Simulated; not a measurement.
# CdH2O2: one candidate structure, part 3 of 3

Where does CdH2O2 go from the start given, LaB2C2 type (P4/mbm, No. 127)?

DFT PBE, scalar-relativistic, plane waves, PAW.

## (4) Relaxing cell and atoms

File input.yaml:

```yaml
crystal:
  lattice:
    - [5.6130001316, 0.0, 0.0]
    - [0.0, 5.6130001316, 0.0]
    - [0.0, 0.0, 3.091931043]
  atoms:
    - { symbol: Cd, position: [0.0, 0.0, 0.0] }
    - { symbol: Cd, position: [0.5, 0.5, 0.0] }
    - { symbol: H, position: [0.3727866826, 0.8727866826, 0.5] }
    - { symbol: H, position: [0.1272133174, 0.3727866826, 0.5] }
    - { symbol: H, position: [0.6272133174, 0.1272133174, 0.5] }
    - { symbol: H, position: [0.8727866826, 0.6272133174, 0.5] }
    - { symbol: O, position: [0.2504645062, 0.7504645062, 0.5] }
    - { symbol: O, position: [0.2495354938, 0.2504645062, 0.5] }
    - { symbol: O, position: [0.7495354938, 0.2495354938, 0.5] }
    - { symbol: O, position: [0.7504645062, 0.7495354938, 0.5] }
basis:
  ecutwfc: 420
kpoints:
  mp_grid: { grid: [6, 6, 10] }
hamiltonian:
  xc: pbe
scf:
  occupations: { method: gaussian, width: 0.02 }
output:
  forces: true
  stress: true
  eigenvalues: true
relax:
  adjacent_minimum: "off"
  f_tol: 0.01
  max_steps: 80
  cell: { stress_tol: 0.05 }
```

Launch:

```bash
$ dft run input.yaml --threads 1 --pin off --max-ram 2560MiB --backend cpu --events-out ev --progress --plain --runs-dir out
```

Log:

```text
Warning: RAYON_NUM_THREADS=1 ignored (pool sized by the plan → 1); use --threads N
Engine: dft, aarch64-unknown-linux-gnu
Pseudopotentials: kind: paw
Pseudopotential: Cd, paw, valence charge 20, recommended cutoff 420 eV (normal), Cd.paw
Pseudopotential: H, paw, valence charge 1, recommended cutoff 420 eV (normal), H.paw
Pseudopotential: O, paw, valence charge 6, recommended cutoff 420 eV (normal), O.paw
Functional definition: PBE
  parameter kappa = 0.804
  parameter beta = 0.06672455060314922
  exchange = pbe_x(kappa = kappa, mu = beta*pi^2/3)
  correlation = pbe_c(beta = beta)
Crystal: 10 atoms, lattice volume = 97.414 Å³
Basis set: ecut = 420 eV, 1911 PW (Γ), exchange–correlation on 80×80×48 points (8 copies of the dense FFT grid, shifted against one another)
Bands: 44, of which v1, the nominal top of the filled ones, is band 34 counted from 1 (33 counted from 0)
Symmetry: 16 space group operations
Space group: P4/mbm (ITA 127), of the structure as read, at distance tolerance 4.6e-5 Å
k-points: 60 of 360
Non-local potential: Cd, projectors of the file, l = 0: 3, l = 1: 2, l = 2: 2, l = 3: 1
Non-local potential: H, projectors of the file, l = 0: 2, l = 1: 1
Non-local potential: O, projectors of the file, l = 0: 2, l = 1: 2, l = 2: 1
PAW form: soft (Blöchl's): semilocal exchange-correlation on the pseudo side does not see the compensation charge
PAW one-centre angular grid: Cd, 590 points (default); XC on 64 Gauss nodes
PAW one-centre angular grid: H, 110 points (default); XC on 64 Gauss nodes
PAW one-centre angular grid: O, 110 points (default); XC on 64 Gauss nodes
Initial density: superposition of atomic densities (neutral atoms: chi_scale 0, normalization atom), corrected by the library's trained network
Initial wavefunctions: pseudopotential atomic-orbital guess
Functional: x = pbe(κ = 0.804, μ = 0.2195149727645171), c = pbe(β = 0.06672455060314922)
SCF iter   1: F=—  HF=-18841.124078 eV  |F-HF|=—  |Δ(HF+E_count)|=         —  Δρ=3.03e-3  dr2=7.96e-3  ethr=1.77e-3  ⟨swp⟩=6.0  Hψ=9735  notcnv=0  defer=12
preconditioner: auto → Resta (q_TF=auto, 2.570 Å⁻¹)  ε∞=4.4  [insulator: Δε(μ)=0.648 eV  Ē_g=14.801 eV  σ=0.020 eV  W_gap=1.00  n_scr=30 (ndim 8)  ℏωp=27.1 eV  f_vac=0.095  D(μ)=0.00/eV (n_scr^D=0)  ε∞_Penn≈4.4]
SCF iter   2: F=—  HF=-18841.123243 eV  |F-HF|=—  |Δ(HF+E_count)|=   8.35e-4  Δρ=1.57e-3  dr2=1.54e-3  ethr=1.17e-5  ⟨swp⟩=2.0  Hψ=5004  notcnv=0  defer=269
SCF iter   3: F=—  HF=-18841.122674 eV  |F-HF|=—  |Δ(HF+E_count)|=   5.70e-4  Δρ=7.20e-4  dr2=4.44e-4  ethr=2.27e-6  ⟨swp⟩=2.0  Hψ=3102  notcnv=0  defer=269
SCF iter   4: F=—  HF=-18841.122634 eV  |F-HF|=—  |Δ(HF+E_count)|=   3.92e-5  Δρ=1.25e-4  dr2=1.10e-5  ethr=6.53e-7  ⟨swp⟩=2.0  Hψ=4078  notcnv=0  defer=269
SCF iter   5: F=—  HF=-18841.122615 eV  |F-HF|=—  |Δ(HF+E_count)|=   1.89e-5  Δρ=4.32e-5  dr2=1.16e-6  ethr=1.62e-8  ⟨swp⟩=2.0  Hψ=3874  notcnv=0  defer=269
SCF iter   6: F=-18841.122617 eV  HF=-18841.122617 eV  |F-HF|=1.32e-7  |Δ(HF+E_count)|=   1.39e-6  Δρ=1.04e-5  dr2=8.65e-8  ethr=1.47e-10  ⟨swp⟩=8.1  Hψ=13468  notcnv=0
SCF 1 converged in 6 iterations: F = -18841.122617 eV  dr2 = 8.65e-8
relax step   1: F+E_penalty+E_count = -18841.12261701 eV  Δ(F+E_penalty+E_count) = +0.000e0 eV  max|allowed force component| = 2.802e-3 eV/Å  Δτ_max = 0.0000 Å  P = +0.124 GPa  Ω = 97.414 Å³  (6 SCF iters, dr2 threshold 1.00e-7 eV, accepted)
Crystal: 10 atoms, lattice volume = 97.660 Å³
Initial density: handed on by an earlier stage of this run
Initial wavefunctions: those handed on with the density
iter 1 solved again at ethr=1.37e-7 eV; its pass at ethr=3.10e-3 eV (dr2=9.34e-5 eV) is discarded
SCF iter   1: F=—  HF=-18841.121719 eV  |F-HF|=—  |Δ(HF+E_count)|=         —  Δρ=3.02e-4  dr2=7.33e-5  ethr=1.37e-7  ⟨swp⟩=2.9  Hψ=11119  notcnv=0
preconditioner: auto → Resta (q_TF=auto, 2.569 Å⁻¹)  ε∞=4.4  [insulator: Δε(μ)=0.627 eV  Ē_g=14.776 eV  σ=0.020 eV  W_gap=1.00  n_scr=30 (ndim 8)  ℏωp=27.1 eV  f_vac=0.095  D(μ)=0.00/eV (n_scr^D=0)  ε∞_Penn≈4.4]
SCF iter   2: F=—  HF=-18841.121660 eV  |F-HF|=—  |Δ(HF+E_count)|=   5.92e-5  Δρ=1.59e-4  dr2=2.02e-5  ethr=1.08e-7  ⟨swp⟩=2.0  Hψ=3367  notcnv=0
SCF iter   3: F=—  HF=-18841.121657 eV  |F-HF|=—  |Δ(HF+E_count)|=   3.16e-6  Δρ=3.78e-5  dr2=2.63e-6  ethr=2.98e-8  ⟨swp⟩=2.4  Hψ=4076  notcnv=0
SCF iter   4: F=—  HF=-18841.121657 eV  |F-HF|=—  |Δ(HF+E_count)|=   7.93e-8  Δρ=1.48e-5  dr2=2.31e-7  ethr=3.86e-9  ⟨swp⟩=2.1  Hψ=3978  notcnv=0
SCF iter   5: F=—  HF=-18841.121657 eV  |F-HF|=—  |Δ(HF+E_count)|=   2.28e-7  Δρ=1.07e-5  dr2=9.61e-8  ethr=9.71e-11  ⟨swp⟩=6.3  Hψ=10975  notcnv=0
SCF iter   6: F=-18841.121657 eV  HF=-18841.121657 eV  |F-HF|=1.40e-8  |Δ(HF+E_count)|=   1.94e-9  Δρ=2.34e-6  dr2=3.94e-9  ethr=9.71e-11  ⟨swp⟩=4.6  Hψ=8468  notcnv=0
the search or the solves at the SCF's close seem to have found levels that the self-consistency loop had missed (the run counts 1). By its estimate they hold under 1e-12 electrons; where the run keeps them, the occupations were computed again with them
SCF 2 converged in 6 iterations: F = -18841.121657 eV  dr2 = 3.94e-9
relax step   2: F+E_penalty+E_count = -18841.12165718 eV  Δ(F+E_penalty+E_count) = +9.598e-4 eV  max|allowed force component| = 1.977e-3 eV/Å  Δτ_max = 0.0010 Å  P = -0.061 GPa  Ω = 97.660 Å³  energy of the carried Pulay correction = -9.903e-4 eV  (6 SCF iters, dr2 threshold 6.60e-8 eV, accepted)
Crystal: 10 atoms, lattice volume = 97.578 Å³
iter 1 solved again at ethr=3.93e-8 eV; its pass at ethr=3.10e-3 eV (dr2=2.68e-5 eV) is discarded
SCF iter   1: F=—  HF=-18841.122082 eV  |F-HF|=—  |Δ(HF+E_count)|=         —  Δρ=2.40e-4  dr2=1.99e-5  ethr=3.93e-8  ⟨swp⟩=2.9  Hψ=10915  notcnv=0
preconditioner: auto → Resta (q_TF=auto, 2.569 Å⁻¹)  ε∞=4.4  [insulator: Δε(μ)=0.627 eV  Ē_g=14.781 eV  σ=0.020 eV  W_gap=1.00  n_scr=30 (ndim 8)  ℏωp=27.1 eV  f_vac=0.095  D(μ)=0.00/eV (n_scr^D=0)  ε∞_Penn≈4.4]
SCF iter   2: F=—  HF=-18841.122033 eV  |F-HF|=—  |Δ(HF+E_count)|=   4.86e-5  Δρ=1.27e-4  dr2=5.89e-6  ethr=2.93e-8  ⟨swp⟩=2.3  Hψ=3713  notcnv=0
SCF iter   3: F=—  HF=-18841.122034 eV  |F-HF|=—  |Δ(HF+E_count)|=   4.68e-7  Δρ=1.98e-5  dr2=4.72e-7  ethr=8.66e-9  ⟨swp⟩=2.4  Hψ=4176  notcnv=0
SCF iter   4: F=—  HF=-18841.122034 eV  |F-HF|=—  |Δ(HF+E_count)|=   4.23e-8  Δρ=8.64e-6  dr2=1.06e-7  ethr=6.94e-10  ⟨swp⟩=2.0  Hψ=3926  notcnv=0
SCF iter   5: F=-18841.122034 eV  HF=-18841.122034 eV  |F-HF|=5.91e-9  |Δ(HF+E_count)|=   3.39e-8  Δρ=6.22e-6  dr2=2.83e-8  ethr=4.86e-11  ⟨swp⟩=5.1  Hψ=8609  notcnv=0
SCF 3 converged in 5 iterations: F = -18841.122034 eV  dr2 = 2.83e-8
relax step   3: F+E_penalty+E_count = -18841.12203365 eV  Δ(F+E_penalty+E_count) = -3.765e-4 eV  max|allowed force component| = 9.217e-4 eV/Å  Δτ_max = 0.0011 Å  P = -0.004 GPa  Ω = 97.578 Å³  energy of the carried Pulay correction = -6.776e-4 eV  (5 SCF iters, dr2 threshold 3.30e-8 eV, accepted)
Initial wavefunctions: pseudopotential atomic-orbital guess (no wavefunctions were taken with the density)
iter 1 solved again at ethr=8.63e-8 eV; its pass at ethr=3.10e-3 eV (dr2=5.87e-5 eV) is discarded
SCF iter   1: F=—  HF=-18841.122556 eV  |F-HF|=—  |Δ(HF+E_count)|=         —  Δρ=6.64e-5  dr2=1.20e-7  ethr=8.63e-8  ⟨swp⟩=4.0  Hψ=17264  notcnv=0
SCF iter   2: F=—  HF=-18841.122618 eV  |F-HF|=—  |Δ(HF+E_count)|=   6.20e-5  Δρ=3.37e-5  dr2=3.43e-8  ethr=1.77e-10  ⟨swp⟩=2.9  Hψ=4894  notcnv=0
SCF iter   3: F=—  HF=-18841.122649 eV  |F-HF|=—  |Δ(HF+E_count)|=   3.09e-5  Δρ=1.45e-6  dr2=1.67e-9  ethr=5.04e-11  ⟨swp⟩=2.1  Hψ=4017  notcnv=0
SCF iter   4: F=—  HF=-18841.122649 eV  |F-HF|=—  |Δ(HF+E_count)|=   4.95e-9  Δρ=6.59e-7  dr2=4.29e-10  ethr=2.46e-12  ⟨swp⟩=2.0  Hψ=4176  notcnv=0
SCF iter   5: F=—  HF=-18841.122649 eV  |F-HF|=—  |Δ(HF+E_count)|=   1.74e-9  Δρ=2.67e-7  dr2=1.22e-10  ethr=1.00e-12  ⟨swp⟩=2.0  Hψ=3608  notcnv=0
SCF iter   6: F=-18841.122649 eV  HF=-18841.122649 eV  |F-HF|=1.09e-11  |Δ(HF+E_count)|=  5.02e-10  Δρ=1.04e-7  dr2=2.59e-12  ethr=1.00e-12  ⟨swp⟩=4.7  Hψ=7862  notcnv=0
SCF 4 converged in 6 iterations: F = -18841.122649 eV  dr2 = 2.59e-12
relax step   4: F+E_penalty+E_count = -18841.12264898 eV  Δ(F+E_penalty+E_count) = -6.153e-4 eV  max|allowed force component| = 1.084e-3 eV/Å  Δτ_max = 0.0000 Å  P = +0.005 GPa  Ω = 97.578 Å³  stress off target by 8.00e-3 GPa  SCF on the basis re-selected at this cell (its energy is not comparable with the rows above)  (6 SCF iters)
basis re-selected at this cell: Δ(F+E_penalty+E_count) = -6.153e-4 eV, ΔP = +0.009 GPa vs the last step (what re-selecting the basis moved, of the pressure what is left beyond the Pulay correction that the steps carried, after the strain that the cell walked since its last selection, with what the two solves' SCF thresholds leave and, on support functions, any second-order correction that the steps lacked; it is no measure of the basis error at this ecutwfc). This SCF's stress stands 8.00e-3 GPa from its target on what of the cell is left free (relax.cell.stress_tol is 5.00e-2 GPa) and its largest allowed force component is 1.08e-3 eV/Å (relax.f_tol is 1.00e-2 eV/Å): within both
SCF converged after 6 iterations
Free energy (F): -18841.122649 eV
Harris-Foulkes:  -18841.122649 eV  (|F-HF|=1.09e-11)
Internal energy: -18841.122649 eV  (E = F + TS)
E sigma→0 (E₀):  -18841.122649 eV
Fermi energy:    6.996575 eV
--- Per-component energies (eV) ---
  E_band       = -1035.282596
  E_kinetic    = 1764.546685
  E_local      = -8711.995802  (includes V_loc(G=0)·N_el)
  E_nonlocal   = 271.468238
  E_hartree    = 3868.557701
  E_xc         = -681.558174
  E_vxc        = -862.160695  (∫ρ·V_xc dr)
  E_paw        = -8806.238831  (= ΣΔE_a)
  E_vpaw       = -1234.261024  (= ΣTr[D̂ρ^β])
  E_aug_tail   = 0.004638  (compensation charges beyond the density's cutoff)
  E_ewald      = -6545.907104
  E_smearing   = -0.000000  (= −TS)
  E_closure    = 0.000000  (closes the sum)
  Σ components = -18841.122649   (vs F -18841.122649, Δ=0.00e0)
--- Forces (eV/Å), atoms counted from 1 ---
  atom   1  Cd     0.00000000     0.00000000     0.00000000
  atom   2  Cd     0.00000000     0.00000000     0.00000000
  atom   3  H     -0.00020195    -0.00020195     0.00000000
  atom   4  H      0.00020195    -0.00020195     0.00000000
  atom   5  H      0.00020195     0.00020195     0.00000000
  atom   6  H     -0.00020195     0.00020195     0.00000000
  atom   7  O      0.00108363     0.00108363     0.00000000
  atom   8  O     -0.00108363     0.00108363     0.00000000
  atom   9  O     -0.00108363    -0.00108363     0.00000000
  atom  10  O      0.00108363    -0.00108363     0.00000000
  max |Σ_I F_I| component: 1.04e-17 eV/Å
--- Stress (GPa, compression-positive) ---
        0.007996       0.000000       0.000000
        0.000000       0.007996       0.000000
        0.000000       0.000000      -0.001087
  P = ⅓ Tr σ = 0.0050 GPa (0.050 kbar)
--- Band table (eV; the first three rows and the last of 60) ---
  k-point 0: bands = ["-93.8743", "-93.8743", "-54.9633", "-54.9632", "-54.9602", "-54.9602", "-54.9597", "-54.9597", "-12.1064", "-11.3997", "-11.3997", "-10.9822", "-1.1542", "-0.7235", "-0.4149", "0.0930", "0.1520", "0.1520", "0.1945", "0.3267", "0.3636", "0.3636", "1.1375", "1.3359", "1.3359", "1.8635", "2.9624", "4.8883", "4.8883", "5.3095", "6.1601", "6.2799", "6.2799", "6.6833", "7.3099", "11.5293", "12.8040", "13.3796", "13.3796", "14.6926", "17.8660", "17.8660", "19.5509", "20.3241"]
  k-point 1: bands = ["-93.8742", "-93.8742", "-54.9654", "-54.9653", "-54.9600", "-54.9600", "-54.9595", "-54.9595", "-12.0758", "-11.3858", "-11.3858", "-10.9609", "-1.0910", "-0.6059", "-0.3392", "0.1131", "0.1369", "0.1369", "0.2009", "0.2095", "0.2095", "0.2760", "1.0909", "1.4786", "1.4786", "1.9136", "2.9603", "4.7854", "5.0028", "5.0028", "5.9990", "5.9990", "6.1119", "6.6500", "7.8951", "11.6216", "12.5918", "13.7367", "13.7367", "14.6794", "17.6331", "17.6331", "18.9189", "20.0763"]
  k-point 2: bands = ["-93.8739", "-93.8739", "-54.9710", "-54.9709", "-54.9596", "-54.9596", "-54.9591", "-54.9591", "-11.9945", "-11.3492", "-11.3492", "-10.9043", "-0.9088", "-0.2882", "-0.1489", "-0.1322", "-0.1322", "0.1396", "0.1611", "0.1611", "0.1652", "0.2191", "0.9549", "1.7377", "1.7377", "2.0614", "2.9381", "3.9688", "5.2580", "5.2580", "5.3886", "5.3886", "5.9918", "6.5629", "8.9487", "11.8877", "11.9990", "14.6277", "14.6277", "14.6301", "17.0271", "17.0271", "17.5533", "18.7668"]
  k-point 59: bands = ["-93.8732", "-93.8732", "-54.9855", "-54.9855", "-54.9585", "-54.9585", "-54.9579", "-54.9579", "-11.3367", "-11.3367", "-11.2204", "-11.2204", "-0.5008", "-0.5008", "-0.1253", "-0.1253", "0.0706", "0.0706", "0.2032", "0.2032", "0.5351", "0.5351", "1.7728", "1.7728", "1.8921", "1.8921", "3.6591", "3.6591", "3.9737", "3.9737", "4.2401", "4.2401", "5.9999", "5.9999", "12.0491", "12.0491", "14.2219", "14.2219", "14.8086", "14.8086", "14.8432", "14.8432", "16.9629", "16.9629"]
--- Relaxed structure (3 steps of the walk, 3 accepted, 1 SCFs on fresh bases) ---
  F+E_penalty+E_count = -18841.12264898 eV   max|allowed force component| = 1.084e-3 eV/Å   (the final SCF, on the basis selected at the relaxed cell)
  cell:  # Å, volume = 97.5782 Å³
    - [5.617973690875905, 1.1747142604369618e-34, 0.0]
    - [5.873571302184809e-35, 5.617973690875905, 0.0]
    - [0.0, 0.0, 3.0916723830081976]
  atoms:
    - { symbol: Cd, position: [-5.7947736347715865e-21, 4.828978028976317e-21, 0.0] }
    - { symbol: Cd, position: [0.5, 0.5, 0.0] }
    - { symbol: H, position: [0.3727979220876723, 0.8727979220876724, 0.49999999999999994] }
    - { symbol: H, position: [0.12720207791232763, 0.3727979220876723, 0.49999999999999994] }
    - { symbol: H, position: [0.6272020779123275, 0.12720207791232763, 0.49999999999999994] }
    - { symbol: H, position: [0.8727979220876724, 0.6272020779123275, 0.49999999999999994] }
    - { symbol: O, position: [0.2505857976599161, 0.7505857976599161, 0.49999999999999994] }
    - { symbol: O, position: [0.24941420234008388, 0.2505857976599161, 0.49999999999999994] }
    - { symbol: O, position: [0.7494142023400838, 0.24941420234008388, 0.49999999999999994] }
    - { symbol: O, position: [0.7505857976599161, 0.7494142023400838, 0.49999999999999994] }
```

Run time: 57 s. Hardware: 1 thread of Arm Neoverse V1, shared host; peak memory 0.47 GiB.

Step by step:

```csv
step,E - E(step 1) (eV/cell),largest force component (eV/Å),pressure (GPa),volume (Å³)
1,0.0000,0.0028,0.12,97.41
2,0.0010,0.0020,-0.06,97.66
3,0.0006,0.0009,0.00,97.58
4,0.0000,0.0011,0.00,97.58
```

Step 1 is the start. Step 4 repeats the geometry before it on a plane-wave basis chosen anew for that cell, so its energy need not be comparable with the rows above.

|  | before | after | change |
| --- | --- | --- | --- |
| a (Å) | 5.613 | 5.618 | +0.1 % |
| b (Å) | 5.613 | 5.618 | +0.1 % |
| c (Å) | 3.092 | 3.092 | 0.0 % |
| volume (Å³/atom) | 9.74 | 9.76 | +0.2 % |
| shortest distance (Å) | 0.971 | 0.971 | 0.0 % |
| space group (0.01 Å) | P4/mbm | P4/mbm | same |

Forces and stress were held to the start's 16 operations: a distortion of lower symmetry was not tested.

## (5) Results

This closing draws on all 3 parts. Changes of volume or cell count from the first structure of part 1.

Formation energies count from the elements, computed with the same settings in runs not shown here.

```
                          quantity                                                                      value
                              cell  a = 5.618 Å, b = 5.618 Å, c = 3.092 Å, α = 90.00°, β = 90.00°, γ = 90.00°
                       space group                                                           P4/mbm (No. 127)
                            volume                                                               9.76 Å³/atom
                   gap on the mesh                                                                    0.63 eV
formation energy from the elements                                                             -0.886 eV/atom
```

In words: The space group stayed P4/mbm, and from the first guess the volume went from 9.70 to 9.76 Å³/atom. With -0.89 eV/atom it lies under the elements, which doesn't yet make it stable against other compounds of them.

These are semilocal Kohn-Sham gaps, which aren't the measured quantity. Such gaps usually fall short of the measured ones.
